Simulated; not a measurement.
# MnPb3: one candidate structure, part 2 of 2

Where does MnPb3 go from the start given, BiF3 (D0_3) type (Fm-3m, No. 225)?

DFT PBE, scalar-relativistic, plane waves, PAW. Earlier steps stand in the parts before.

### 4 A further run, with the input changed

input.yaml reads:

```yaml
crystal:
  lattice:
    - [0.0, 3.8322725023, 3.8322725023]
    - [3.8322725023, 0.0, 3.8322725023]
    - [3.8322725023, 3.8322725023, 0.0]
  atoms:
    - { symbol: Mn, position: [0.0, 0.0, 0.0], spin: 4.91 }
    - { symbol: Pb, position: [0.5, 0.5, 0.5] }
    - { symbol: Pb, position: [0.25, 0.25, 0.25] }
    - { symbol: Pb, position: [0.75, 0.75, 0.75] }
basis:
  ecutwfc: 420
kpoints:
  mp_grid: { grid: [0, 10, 10] }
hamiltonian:
  xc: pbe
scf:
  occupations: { method: gaussian, width: 0.1 }
  max_iter: 75
output:
  forces: true
  eigenvalues: true
  stress: true
magnetization:
  spin_polarized: true
```

On the command line:

```
$ dft run input.yaml --threads 1 --pin off --max-ram 2560MiB --backend cpu --events-out ev --progress --plain --runs-dir out
```

Log:

```text
Error: invalid value for `kpoints.mp_grid.grid`: each dimension must be in 1..=255
```

Wall time 0.16 s (1 thread of Intel Xeon Platinum 8259CL at 2.50GHz (Skylake/Cascade Lake), shared host); peak memory 0.096 GiB.

### 5 Diagnosis

Nothing was computed: the input was turned down at the start. The line that matters: «invalid value for `kpoints.mp_grid.grid`: each dimension must be in 1..=255»

In the input, kpoints.mp_grid.grid is [0, 10, 10]. The mesh can't be built from what was typed.

What to do: set kpoints.mp_grid.grid to [10, 10, 10].

### 6 Second relaxation

input.yaml reads:

```yaml
crystal:
  lattice:
    - [0.0, 3.8322725023, 3.8322725023]
    - [3.8322725023, 0.0, 3.8322725023]
    - [3.8322725023, 3.8322725023, 0.0]
  atoms:
    - { symbol: Mn, position: [0.0, 0.0, 0.0], spin: 4.78 }
    - { symbol: Pb, position: [0.5, 0.5, 0.5] }
    - { symbol: Pb, position: [0.25, 0.25, 0.25] }
    - { symbol: Pb, position: [0.75, 0.75, 0.75] }
basis:
  ecutwfc: 420
kpoints:
  mp_grid: { grid: [10, 10, 10] }
hamiltonian:
  xc: pbe
scf:
  occupations: { method: gaussian, width: 0.1 }
output:
  forces: true
  stress: true
  eigenvalues: true
  populations: true
magnetization:
  spin_polarized: true
relax:
  adjacent_minimum: "off"
  f_tol: 0.01
  max_steps: 80
  cell: { stress_tol: 0.05 }
```

On the command line:

```
$ dft run input.yaml --threads 1 --pin off --max-ram 2560MiB --backend cpu --events-out ev --progress --plain --runs-dir out
```

Log, shortened:

```text
Warning: RAYON_NUM_THREADS=1 ignored (pool sized by the plan → 1); use --threads N
[...]
Pseudopotentials: kind: paw
Pseudopotential: Mn, paw, valence charge 15, recommended cutoff 420 eV (normal), Mn.paw
Pseudopotential: Pb, paw, valence charge 14, recommended cutoff 420 eV (normal), Pb.paw
Functional definition: PBE
[...]
Crystal: 4 atoms, lattice volume = 112.564 Å³
Basis set: ecut = 420 eV, 2229 PW (Γ), exchange–correlation on 80×80×80 points (8 copies of the dense FFT grid, shifted against one another)
Bands: 38, of which v1, the nominal top of the filled ones, is band 29 counted from 1 (28 counted from 0)
Symmetry: 48 space group operations
Space group: Fm-3m (ITA 225), of the structure as read, at distance tolerance 4.8e-5 Å
Magnetic group: BNS 225.116 (UNI 1618), of the structure as read, at distance tolerance 4.8e-5 Å
k-points: 47 of 1000
[...]
Starting moments: Σ|m| = 4.78 μB on 1 of 4 sites
[...]
  P = ⅓ Tr σ = 0.0320 GPa (0.320 kbar)
--- Band table (eV; the first three rows and the last of 94) ---
[...]
--- Relaxed structure (1 steps of the walk, 1 accepted, 1 SCFs on fresh bases) ---
  F+E_penalty+E_count = -39616.42921532 eV   max|allowed force component| = 2.197e-17 eV/Å   (the final SCF, on the basis selected at the relaxed cell)
  cell:  # Å, volume = 112.5639 Å³
    - [0.0, 3.8322725023, 3.8322725023]
    - [3.8322725023, 0.0, 3.8322725023]
    - [3.8322725023, 3.8322725023, 0.0]
  atoms:
    - { symbol: Mn, position: [0.0, 0.0, 0.0] }
    - { symbol: Pb, position: [0.49999999999999994, 0.49999999999999994, 0.49999999999999994] }
    - { symbol: Pb, position: [0.24999999999999997, 0.24999999999999997, 0.24999999999999997] }
    - { symbol: Pb, position: [0.7499999999999999, 0.7499999999999999, 0.7499999999999999] }
--- Löwdin populations: 4 sites ---
  site symbol       q [e]    m [muB]
     0     Mn     14.1992     4.4487
     1     Pb     14.0651     0.0364
     2     Pb     14.2524    -0.1420
     3     Pb     14.2524    -0.1420
  spilling = 0.004053 (of n_electrons = 57.000000)
```

Run time: 70 s. Hardware: 1 thread of Intel Xeon Platinum 8259CL at 2.50GHz (Skylake/Cascade Lake), shared host; peak memory 0.67 GiB.

Relaxation path:

```csv
step,E - E(step 1) (eV/cell),largest force component (eV/Å),pressure (GPa),volume (Å³)
1,0.0000,0.0000,0.03,112.56
2,0.0000,0.0000,0.03,112.56
```

Step 1 is the start. Step 2 repeats the geometry before it on a plane-wave basis chosen anew for that cell, so its energy need not be comparable with the rows above.

Lengths and angles in the start's conventional setting:

|  | before | after | change |
| --- | --- | --- | --- |
| a (Å) | 7.665 | 7.665 | 0.0 % |
| b (Å) | 7.665 | 7.665 | 0.0 % |
| c (Å) | 7.665 | 7.665 | 0.0 % |
| volume (Å³/atom) | 28.14 | 28.14 | 0.0 % |
| shortest distance (Å) | 3.319 | 3.319 | 0.0 % |
| space group (0.01 Å) | Fm-3m | Fm-3m | same |

Forces and stress were held to the start's 48 operations: a distortion of lower symmetry was not tested.

Site by site:

```
atom  moment in the atom's sphere (μB)  Löwdin electrons
 Mn1                              4.35             14.20
 Pb2                              0.01             14.07
 Pb3                             -0.07             14.25
 Pb4                             -0.07             14.25
```

The Löwdin counts miss 0.23 of the 57 electrons, which the atomic orbitals do not span, so they are no charges.

### 7 Results

The summary covers parts 1 to 2. Changes of volume or cell count from the first structure of part 1.

Formation energies count from the elements, computed with the same settings in runs not shown here.

```
                          quantity                                                                      value
               cell (conventional)  a = 7.665 Å, b = 7.665 Å, c = 7.665 Å, α = 90.00°, β = 90.00°, γ = 90.00°
                       space group                                                            Fm-3m (No. 225)
                            volume                                                              28.14 Å³/atom
                   gap on the mesh                                                               none (metal)
formation energy from the elements                                                             +0.419 eV/atom
                    largest moment                                                                    4.35 μB
```

What this shows: The space group stayed Fm-3m, and from the first guess the volume went from 30.15 to 28.14 Å³/atom. The formation energy of +0.42 eV/atom is positive, so the elements lie lower than this structure; another structure of the compound can lie lower. The runs treat Pb without spin-orbit coupling.
